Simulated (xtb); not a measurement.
**GFN2-xTB run of TaNH3SClO (SMILES [NH2][Ta]([OH])(=[S])[Cl])**

Wanted: a structure relaxation of TaNH3SClO. 

The calculation is run with xtb 6.7.1.

4 further runs of the same task are left out: 4 set aside as unsound or not needed.

## Step 1: The molecule

TaNH3SClO has 8 atoms, charge 0, and is taken as a singlet. SMILES: `[NH2][Ta]([OH])(=[S])[Cl]`. The shape is that of a PBE0-D4/def2-TZVP optimisation. This is one conformer, not always the lowest. The run starts from this shape.

Bond lengths: N1–Ta2 1.955 Å, Ta2–O3 1.886 Å, Ta2–S4 2.157 Å, Ta2–Cl5 2.308 Å, N1–H6 1.011 Å, N1–H7 1.009 Å, O3–H8 0.958 Å. Angles: N1–Ta2–O3 108.8°, N1–Ta2–S4 106.1°, N1–Ta2–Cl5 110.0°, O3–Ta2–S4 111.8°, O3–Ta2–Cl5 108.8°, S4–Ta2–Cl5 111.2°, Ta2–N1–H6 123.3°, Ta2–N1–H7 125.7°, Ta2–O3–H8 132.4°, H6–N1–H7 110.8°.

## Step 2: A structure relaxation at GFN2-xTB

.CHRG reads:

```
0
```

.UHF reads:

```
0
```

struc.xyz reads:

```xyz
8

N     -0.817800     1.233100    -0.062500
Ta     0.444200    -0.225800     0.256600
O      0.332100    -1.451200    -1.172600
S     -0.141100    -1.122200     2.129600
Cl     2.597600     0.599400     0.361700
H     -0.895000     1.717800    -0.946900
H     -1.509900     1.567100     0.590900
H      0.082300    -2.375300    -1.212500
```

The run is started by

```
$ xtb struc.xyz --gfn2 -o vtight > xtb.out 2> xtb.err
```

The program printed:

```text
* xtb version 6.7.1
   ID    Z sym.   atoms
    1    7 N      1
    2   73 Ta     2
    3    8 O      3
    4   16 S      4
    5   17 Cl     5
    6    1 H      6-8

           -------------------------------------------------
          |                Calculation Setup                |
           -------------------------------------------------

          program call               : xtb struc.xyz --gfn2 -o vtight
          coordinate file            : struc.xyz
          omp threads                :                     1

           -------------------------------------------------
          |                 G F N 2 - x T B                 |
           -------------------------------------------------

      * Hamiltonian:
        H0-scaling (s, p, d)           1.850000    2.230000    2.230000
        zeta-weighting                 0.500000
      * Dispersion:
        s8                             2.700000
        a1                             0.520000
        a2                             5.000000
        s9                             5.000000
      * Repulsion:
        kExp                           1.500000    1.000000
        rExp                           1.000000
      * Coulomb:
        alpha                          2.000000
        third order                    shell-resolved
        anisotropic                    true
        a3                             3.000000
        a5                             4.000000
        cn-shift                       1.200000
        cn-exp                         4.000000
        max-rad                        5.000000

          ...................................................
          :                      SETUP                      :
          :.................................................:
          :  # basis functions                  41          :
          :  # atomic orbitals                  38          :
          :  # shells                           16          :
          :  # electrons                        32          :
          :  max. iterations                   250          :
          :  Hamiltonian                  GFN2-xTB          :
          :  restarted?                      false          :
          :  GBSA solvation                  false          :
          :  PC potential                    false          :
          :  electronic temp.          300.0000000     K    :
          :  accuracy                    1.0000000          :
          :  -> integral cutoff          0.2500000E+02      :
          :  -> integral neglect         0.1000000E-07      :
          :  -> SCF convergence          0.1000000E-05 Eh   :
          :  -> wf. convergence          0.1000000E-03 e    :
          :  Broyden damping             0.4000000          :
          :  net charge                          0          :
          :  unpaired electrons                  0          :
          ...................................................

 iter      E             dE          RMSdq      gap      omega  full diag
   1    -17.4707799 -0.174708E+02  0.160E+01    1.38       0.0  T
   2    -17.8344533 -0.363673E+00  0.160E+01    4.55       1.0  T
   3    -18.3717346 -0.537281E+00  0.102E+01    2.74       1.0  T
[... 13 lines of this table left out ...]
  17    -18.4445171 -0.153022E-08  0.318E-04    2.62     111.1  T

   *** convergence criteria satisfied after 17 iterations ***

         #    Occupation            Energy/Eh            Energy/eV
      -------------------------------------------------------------
         1        2.0000           -1.0859126             -29.5492
       ...           ...                  ...                  ...
        10        2.0000           -0.4581255             -12.4662
        11        2.0000           -0.4473779             -12.1738
        12        2.0000           -0.4442216             -12.0879
[... 8 lines of this table left out ...]
        21                         -0.2204042              -5.9975
       ...                                ...                  ...
        38                          1.2235309              33.2940
      -------------------------------------------------------------
                  HL-Gap            0.0964457 Eh            2.6244 eV
             Fermi-level           -0.3421951 Eh           -9.3116 eV

 SCC (total)                   0 d,  0 h,  0 min,  0.017 sec
 SCC setup                      ...        0 min,  0.000 sec (  0.733%)
 Dispersion                     ...        0 min,  0.000 sec (  0.638%)
 classical contributions        ...        0 min,  0.000 sec (  0.123%)
 integral evaluation            ...        0 min,  0.003 sec ( 14.894%)
 iterations                     ...        0 min,  0.009 sec ( 56.229%)
 molecular gradient             ...        0 min,  0.004 sec ( 26.445%)
 printout                       ...        0 min,  0.000 sec (  0.847%)

[... 3 lines left out ...]
         :: total energy             -18.350322543256 Eh    ::
[... 39 lines left out ...]
          :   energy convergence         0.1000000E-06 Eh   :
          :   grad. convergence          0.2000000E-03 Eh/α :
[... 26 lines left out ...]
 * total energy  :   -18.3503225 Eh     change       -0.2528466E-09 Eh
[... 16 lines left out ...]
 * total energy  :   -18.3533620 Eh     change       -0.3039424E-02 Eh
[... 16 lines left out ...]
 * total energy  :   -18.3582744 Eh     change       -0.4912404E-02 Eh
[... 16 lines left out ...]
 * total energy  :   -18.3583978 Eh     change       -0.1234376E-03 Eh
[... 16 lines left out ...]
 * total energy  :   -18.3594388 Eh     change       -0.1040960E-02 Eh
[... 16 lines left out ...]
 * total energy  :   -18.3597886 Eh     change       -0.3498163E-03 Eh
[... 16 lines left out ...]
 * total energy  :   -18.3604093 Eh     change       -0.6207285E-03 Eh
[... 16 lines left out ...]
 * total energy  :   -18.3606090 Eh     change       -0.1997296E-03 Eh
[... 16 lines left out ...]
 * total energy  :   -18.3607635 Eh     change       -0.1544503E-03 Eh
[... 16 lines left out ...]
 * total energy  :   -18.3608453 Eh     change       -0.8181037E-04 Eh
[... 16 lines left out ...]
 * total energy  :   -18.3608873 Eh     change       -0.4198855E-04 Eh
[... 16 lines left out ...]
 * total energy  :   -18.3609198 Eh     change       -0.3249286E-04 Eh
[... 16 lines left out ...]
 * total energy  :   -18.3609623 Eh     change       -0.4253659E-04 Eh
[... 16 lines left out ...]
 * total energy  :   -18.3609863 Eh     change       -0.2394566E-04 Eh
[... 16 lines left out ...]
 * total energy  :   -18.3610029 Eh     change       -0.1658652E-04 Eh
[... 18 lines left out ...]
 * total energy  :   -18.3610094 Eh     change       -0.6575233E-05 Eh
[... 16 lines left out ...]
 * total energy  :   -18.3610135 Eh     change       -0.4092926E-05 Eh
[... 18 lines left out ...]
 * total energy  :   -18.3610146 Eh     change       -0.1098988E-05 Eh
[... 16 lines left out ...]
 * total energy  :   -18.3610150 Eh     change       -0.3786606E-06 Eh
[... 17 lines left out ...]
 * total energy  :   -18.3610152 Eh     change       -0.1588436E-06 Eh
[... 27 lines left out ...]
 * total energy  :   -18.3610152 Eh     change       -0.7150431E-07 Eh
[... 4 lines left out ...]
   *** GEOMETRY OPTIMIZATION CONVERGED AFTER 21 ITERATIONS ***
[... 2 lines left out ...]
 total energy gain   :        -0.0106927 Eh       -6.7098 kcal/mol
[... 15 lines left out ...]
 final structure:
[... 33 lines left out ...]
          |                Final Singlepoint                |
[... 18 lines left out ...]
          :  -> SCF convergence          0.1000000E-05 Eh   :
          :  -> wf. convergence          0.1000000E-03 e    :
[... 10 lines left out ...]
   *** convergence criteria satisfied after 3 iterations ***
[... 16 lines left out ...]
 SCC (total)                   0 d,  0 h,  0 min,  0.008 sec
 SCC setup                      ...        0 min,  0.000 sec (  1.051%)
 Dispersion                     ...        0 min,  0.000 sec (  0.334%)
 classical contributions        ...        0 min,  0.000 sec (  0.125%)
 integral evaluation            ...        0 min,  0.002 sec ( 27.588%)
 iterations                     ...        0 min,  0.002 sec ( 20.250%)
 molecular gradient             ...        0 min,  0.004 sec ( 48.591%)
 printout                       ...        0 min,  0.000 sec (  1.894%)

         :::::::::::::::::::::::::::::::::::::::::::::::::::::
         ::                     SUMMARY                     ::
         :::::::::::::::::::::::::::::::::::::::::::::::::::::
         :: total energy             -18.361015231224 Eh    ::
         :: gradient norm              0.000077422291 Eh/a0 ::
         :: HOMO-LUMO gap              2.148530345655 eV    ::
         ::.................................................::
         :: SCC energy               -18.446092628519 Eh    ::
         :: -> isotropic ES            0.069162761085 Eh    ::
         :: -> anisotropic ES         -0.002725544331 Eh    ::
         :: -> anisotropic XC          0.000479754296 Eh    ::
         :: -> dispersion             -0.006260418884 Eh    ::
         :: repulsion energy           0.085077397296 Eh    ::
         :: add. restraining           0.000000000000 Eh    ::
         :: total charge              -0.000000000000 e     ::
         :::::::::::::::::::::::::::::::::::::::::::::::::::::

           -------------------------------------------------
          |                Property Printout                |
           -------------------------------------------------

    * Orbital Energies and Occupations

         #    Occupation            Energy/Eh            Energy/eV
      -------------------------------------------------------------
         1        2.0000           -1.0896755             -29.6516
       ...           ...                  ...                  ...
         4        2.0000           -0.6457983             -17.5731
         5        2.0000           -0.6025300             -16.3957
         6        2.0000           -0.5363254             -14.5942
[... 20 lines of this table left out ...]
        27                          0.0267884               0.7289
       ...                                ...                  ...
        38                          1.0878182              29.6010
      -------------------------------------------------------------
                  HL-Gap            0.0789570 Eh            2.1485 eV
             Fermi-level           -0.3341533 Eh           -9.0928 eV

     #   Z          covCN         q      C6AA      α(0)
     1   7 N        2.489    -0.456    32.054     8.408
     2  73 Ta       3.085     0.897   280.582    36.157
     3   8 O        1.527    -0.558    24.279     6.646
[... 4 lines of this table left out ...]
     8   1 H        0.807     0.331     0.635     1.252

 Mol. C6AA /au·bohr⁶  :       2766.869504
 Mol. C8AA /au·bohr⁸  :     187346.408444
 Mol. α(0) /au        :         92.619235

Wiberg/Mayer (AO) data.
largest (>0.10) Wiberg bond orders for each atom

 ---------------------------------------------------------------------------
     #   Z sym  total        # sym  WBO       # sym  WBO       # sym  WBO
 ---------------------------------------------------------------------------
     1   7 N    3.227 --     2 Ta   1.191     6 H    0.921     7 H    0.916
     2  73 Ta   5.730 --     4 S    2.199     1 N    1.191     3 O    1.137
                             5 Cl   1.082
     3   8 O    2.160 --     2 Ta   1.137     8 H    0.837
     4  16 S    2.467 --     2 Ta   2.199     5 Cl   0.103
     5  17 Cl   1.314 --     2 Ta   1.082     4 S    0.103
     6   1 H    0.966 --     1 N    0.921
     7   1 H    0.960 --     1 N    0.916
     8   1 H    0.891 --     3 O    0.837
 ---------------------------------------------------------------------------

Topologies differ in total number of bonds
Writing topology from bond orders to xtbtopo.mol

molecular dipole:
                 x           y           z       tot (Debye)
 q only:       -0.908       0.269      -1.261
   full:       -0.364       0.466      -2.322       6.091
molecular quadrupole (traceless):
                xx          xy          yy          xz          yz          zz
 q only:       -3.008      -3.431       5.930      -0.313       4.342      -2.921
  q+dip:       -0.509      -4.782       6.934       0.345       7.264      -6.425
   full:       -0.422      -4.975       7.511       0.754       8.326      -7.089

           -------------------------------------------------
          |                Geometry Summary                 |
           -------------------------------------------------

      molecular mass/u    :      281.4955310
   center of mass at/Å    :        0.5661188      -0.2161039       0.3042894
  moments of inertia/u·Å² :        0.2402735E+03   0.3135215E+03   0.3568944E+03
rotational constants/cm⁻¹ :        0.7016017E-01   0.5376867E-01   0.4723423E-01

 * 7 selected distances

     #   Z          #   Z                                           value/Å
     1   7 N        2  73 Ta                                      1.9802392
     2  73 Ta       3   8 O                                       1.8229334
     2  73 Ta       4  16 S                                       2.2436649 (max)
     2  73 Ta       5  17 Cl                                      2.2358306
     1   7 N        6   1 H                                       1.0182472
     1   7 N        7   1 H                                       1.0167077
     3   8 O        8   1 H                                       0.9572071 (min)

 * 6 distinct bonds (by element types)

   Z      Z             #   av. dist./Å        max./Å        min./Å
   1 H    7 N           2     1.0174775     1.0182472     1.0167077
   1 H    8 O           1     0.9572071     0.9572071     0.9572071
   7 N   73 Ta          1     1.9802392     1.9802392     1.9802392
   8 O   73 Ta          1     1.8229334     1.8229334     1.8229334
  16 S   73 Ta          1     2.2436649     2.2436649     2.2436649
  17 Cl  73 Ta          1     2.2358306     2.2358306     2.2358306

optimized geometry written to: xtbopt.xyz

           -------------------------------------------------
          | TOTAL ENERGY              -18.361015231224 Eh   |
          | GRADIENT NORM               0.000077422291 Eh/α |
          | HOMO-LUMO GAP               2.148530345655 eV   |
           -------------------------------------------------

------------------------------------------------------------------------
------------------------------------------------------------------------
 total:
 * wall-time:     0 d,  0 h,  0 min,  0.276 sec
 *  cpu-time:     0 d,  0 h,  0 min,  0.276 sec
 * ratio c/w:     1.000 speedup
 SCF:
 * wall-time:     0 d,  0 h,  0 min,  0.017 sec
 *  cpu-time:     0 d,  0 h,  0 min,  0.017 sec
 * ratio c/w:     1.000 speedup
 ANC optimizer:
 * wall-time:     0 d,  0 h,  0 min,  0.243 sec
 *  cpu-time:     0 d,  0 h,  0 min,  0.243 sec
 * ratio c/w:     1.000 speedup
```

Standard error:

```text
normal termination of xtb
```

It also wrote xtbopt.xyz:

```text
8
 energy: -18.361015231224 gnorm: 0.000077422291 xtb: 6.7.1
N           -0.79035212822964        1.29951166339362       -0.02968705589967
Ta           0.45365469211766       -0.23454430552838        0.11337261739909
O            0.35367814838832       -1.67953952865071       -0.99346027148615
S           -0.11984185797426       -0.99850616254534        2.14351925192627
Cl           2.50630110428257        0.60172271545828        0.40703547836829
H           -0.93167051910325        1.86326763218245       -0.86577053499269
H           -1.51440457464567        1.57836242630564        0.62734003849953
H            0.13503513516429       -2.48737444061556       -1.45804952381468
```

Wall time 0.31 s (1 thread of Intel Xeon at 2.70GHz, shared host).

Steps, from the record of the run:

| step | energy from the first frame kept (eV) |
| --- | --- |
| 0 | 0.0000 |
| 1 | -0.0827 |
| 2 | -0.2164 |
| 3 | -0.2197 |
| 4 | -0.2481 |
| 5 | -0.2576 |
| 6 | -0.2745 |
| 7 | -0.2799 |
| 8 | -0.2841 |
| 9 | -0.2863 |
| 10 | -0.2875 |
| 11 | -0.2884 |
| 12 | -0.2895 |
| 13 | -0.2902 |
| 14 | -0.2906 |
| 15 | -0.2908 |
| 16 | -0.2909 |
| 17 | -0.2909 |
| 18 | -0.2910 |
| 19 | -0.2910 |
| 20 | -0.2910 |

After the run. Bond lengths: N1–Ta2 1.980 Å, Ta2–O3 1.823 Å, Ta2–S4 2.244 Å, Ta2–Cl5 2.236 Å, N1–H6 1.018 Å, N1–H7 1.017 Å, O3–H8 0.957 Å. Angles: N1–Ta2–O3 122.4°, N1–Ta2–S4 99.7°, N1–Ta2–Cl5 107.2°, O3–Ta2–S4 105.4°, O3–Ta2–Cl5 115.3°, S4–Ta2–Cl5 104.1°, Ta2–N1–H6 125.1°, Ta2–N1–H7 127.8°, Ta2–O3–H8 167.5°, H6–N1–H7 106.3°.

## Step 3: Summary of results

At GFN2-xTB:

| quantity | value |
| --- | --- |
| total energy at the end | -18.36102 Eh |
| dipole moment | 6.09 D |
| HOMO energy | -10.17 eV |
| LUMO energy | -8.02 eV |
| HOMO–LUMO gap | 2.15 eV |
| dispersion energy | -16.44 kJ/mol |
| mean polarisability (D4 model) | 92.6 bohr³ |

What this shows: At the final geometry: Bond lengths: N1–Ta2 1.980 Å, Ta2–O3 1.823 Å, Ta2–S4 2.244 Å, Ta2–Cl5 2.236 Å, N1–H6 1.018 Å, N1–H7 1.017 Å, O3–H8 0.957 Å. Angles: N1–Ta2–O3 122.4°, N1–Ta2–S4 99.7°, N1–Ta2–Cl5 107.2°, O3–Ta2–S4 105.4°, O3–Ta2–Cl5 115.3°, S4–Ta2–Cl5 104.1°, Ta2–N1–H6 125.1°, Ta2–N1–H7 127.8°, Ta2–O3–H8 167.5°, H6–N1–H7 106.3°. The optimisation took 21 steps and changed the energy by -0.291 eV.
